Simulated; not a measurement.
# CHClGaNO (SMILES O=C=[N][GaH][Cl]): RPA@PBE/6-31G(d) (spherical functions)

Aim: the energy change on altering one bond length of CHClGaNO at RPA@PBE/6-31G* (spherical functions), from 2 runs. 

The calculation is run with an electronic-structure code.

153 further runs of the same task are left out: 153 set aside as unsound or not needed. Runs told in other sessions of the task aren't counted.

## (1) The structure to begin with

CHClGaNO: 6 atoms, total charge 0, spin state singlet. SMILES: `O=C=[N][GaH][Cl]`. Geometry: relaxed at PBE0-D4/def2-TZVP. This is one conformer, not always the lowest.

Bond lengths: O1–C2 1.163 Å, C2–N3 1.203 Å, N3–Ga4 1.824 Å, Ga4–Cl5 2.132 Å, Ga4–H6 1.540 Å. Angles: O1–C2–N3 176.4°, C2–N3–Ga4 142.4°, N3–Ga4–Cl5 115.2°, N3–Ga4–H6 121.8°, Cl5–Ga4–H6 123.0°.

## (2) A single-point energy at RPA@PBE/6-31G(d) (spherical functions)

Contents of input.yaml:

```yaml
crystal:
  periodic: [false, false, false]
  atoms:
    - {symbol: O, position_ang: [-0.700200, -2.626600, -0.696700]}
    - {symbol: C, position_ang: [-0.691800, -1.486000, -0.467600]}
    - {symbol: "N", position_ang: [-0.756800, -0.304700, -0.247900]}
    - {symbol: Ga, position_ang: [0.248500, 1.124400, 0.275700]}
    - {symbol: Cl, position_ang: [2.297400, 0.694600, 0.677800]}
    - {symbol: H, position_ang: [-0.354900, 2.534400, 0.412700]}
basis:
  gaussian: {orbitals: 6-31G_st_-spherical.json}
correlation: {method: rpa, frozen_orbitals: {C: 1, Cl: 5, Ga: 9, H: 0, "N": 1, O: 1}}
accuracy: high
hamiltonian: {xc: {name: PBE}}
```

The basis set 6-31G* is read from a file made from the Basis Set Exchange's data (not shown).

Run with:

```console
$ dft run input.yaml --threads 1 --pin off --max-ram 3480MiB --events-out events.jsonl --progress --plain --runs-dir runs
```

Standard output:

```text
Warning: RAYON_NUM_THREADS=1 ignored (pool sized by the plan → 1); use --threads N
Functional definition: PBE
  name "PBE"
  parameter kappa = 0.804
  parameter beta = 0.06672455060314922
  exchange = pbe_x(kappa = kappa, mu = beta*pi^2/3)
  correlation = pbe_c(beta = beta)
1936 factors; integrals over basis functions are off by at most 5.4e-9 eV
mean field evaluation 1: about -69458.6571 eV, gradient 6.7e1 eV
mean field evaluation 2: about -69458.6456 eV, gradient 6.7e1 eV
mean field evaluation 4: about -69465.3698 eV, gradient 2.0e1 eV
mean field evaluation 8: about -69466.7462 eV, gradient 4.8e-1 eV
mean field evaluation 16: about -69466.7455 eV, gradient 5.5e-4 eV
mean field -69466.74554579 eV, -2552.8558125565 hartree, gradient 1.8e-8 eV, S^2 0.000000; 0 other end points of the search recorded, 0 dependent functions left out
17 core orbitals not correlated: weight in the atoms' cores, before any rotation towards them, 1.000 or more for the frozen orbitals, at most 0.000 for the correlated occupied ones
reference -69395.60233808 eV, -2550.2413478956 hartree; 18, 18 occupied and 59, 59 virtual orbitals, 1936 factors
Total energy: -69427.64594104 eV, -2551.4189285844 hartree
```

Run time: 13 s. Hardware: 1 thread of Arm Neoverse V2, shared host; peak memory 0.32 GiB.

## (3) The distorted shape

Contents of molecule.yaml:

```yaml
crystal:
  periodic: [false, false, false]
  atoms:
    - {symbol: O, position_ang: [-0.706920, -3.539041, -0.879972]}
    - {symbol: C, position_ang: [-0.691800, -1.486000, -0.467600]}
    - {symbol: N, position_ang: [-0.756800, -0.304700, -0.247900]}
    - {symbol: Ga, position_ang: [0.248500, 1.124400, 0.275700]}
    - {symbol: Cl, position_ang: [2.297400, 0.694600, 0.677800]}
    - {symbol: H, position_ang: [-0.354900, 2.534400, 0.412700]}
basis:
  gaussian:
    orbitals: 6-31G_st_-spherical.json
hamiltonian:
  xc: {name: PBE}
correlation:
  method: rpa
  frozen_orbitals: {C: 1, Cl: 5, Ga: 9, H: 0, "N": 1, O: 1}
accuracy: high
```

The basis set 6-31G* is read from a file made from the Basis Set Exchange's data (not shown).

Run with:

```console
$ dft run molecule.yaml --threads 1 --pin off --max-ram 3480MiB --events-out events.jsonl --progress --plain --runs-dir runs
```

Standard output:

```text
Warning: RAYON_NUM_THREADS=1 ignored (pool sized by the plan → 1); use --threads N
[... 6 set-up lines as earlier in the session ...]
1929 factors; integrals over basis functions are off by at most 1.0e-8 eV
mean field evaluation 1: about -69451.4995 eV, gradient 6.6e1 eV
mean field evaluation 2: about -69451.4905 eV, gradient 6.6e1 eV
mean field evaluation 4: about -69375.5884 eV, gradient 1.5e2 eV
mean field evaluation 8: about -69459.6242 eV, gradient 8.8e-1 eV
mean field evaluation 16: about -69459.6318 eV, gradient 3.5e-8 eV
mean field evaluation 32: about -69323.8794 eV, gradient 1.6e2 eV
mean field evaluation 64: about -69437.4141 eV, gradient 4.7e1 eV
mean field -69459.63178093 eV, -2552.5943865197 hartree, gradient 3.5e-8 eV, S^2 0.000000; 3 other end points of the search recorded, 0 dependent functions left out; unrestricted orbitals would lower it
mean field evaluation 96: about -69391.5084 eV, gradient 5.9e0 eV
unrestricted determinant -69392.27126952 eV, -2550.1189333841 hartree, S^2 0.9410
17 core orbitals not correlated: weight in the atoms' cores, before any rotation towards them, 1.000 or more for the frozen orbitals, at most 0.000 for the correlated occupied ones
reference -69387.71477768 eV, -2549.9514853975 hartree; 18, 18 occupied and 59, 59 virtual orbitals, 1929 factors
Total energy: -69421.76809483 eV, -2551.2029217204 hartree
```

It took 37 s on 1 thread of Arm Neoverse V2, shared host; peak memory 0.46 GiB.

## (4) Outcome

At RPA@PBE/6-31G* (spherical functions), 17 core orbitals frozen:

```
                                                         quantity           value
                                        first shape: total energy  -2551.41893 Eh
                    first shape: RPA correlation energy (valence)     -1177.6 mEh
                                    distorted shape: total energy  -2551.20292 Eh
                distorted shape: RPA correlation energy (valence)     -1251.4 mEh
energy change with the O1–C2 bond stretched from 1.163 to 2.094 Å        5.878 eV
```

What this shows: With the O1–C2 bond stretched from 1.163 to 2.094 Å the energy rises by 5.88 eV (567 kJ/mol). The first shape isn't relaxed at this level, so the change isn't measured from a minimum. A restricted reference can't describe the breaking bond well at this length. The restricted solution (distorted shape) is unstable to spin breaking: an unrestricted one lies lower.
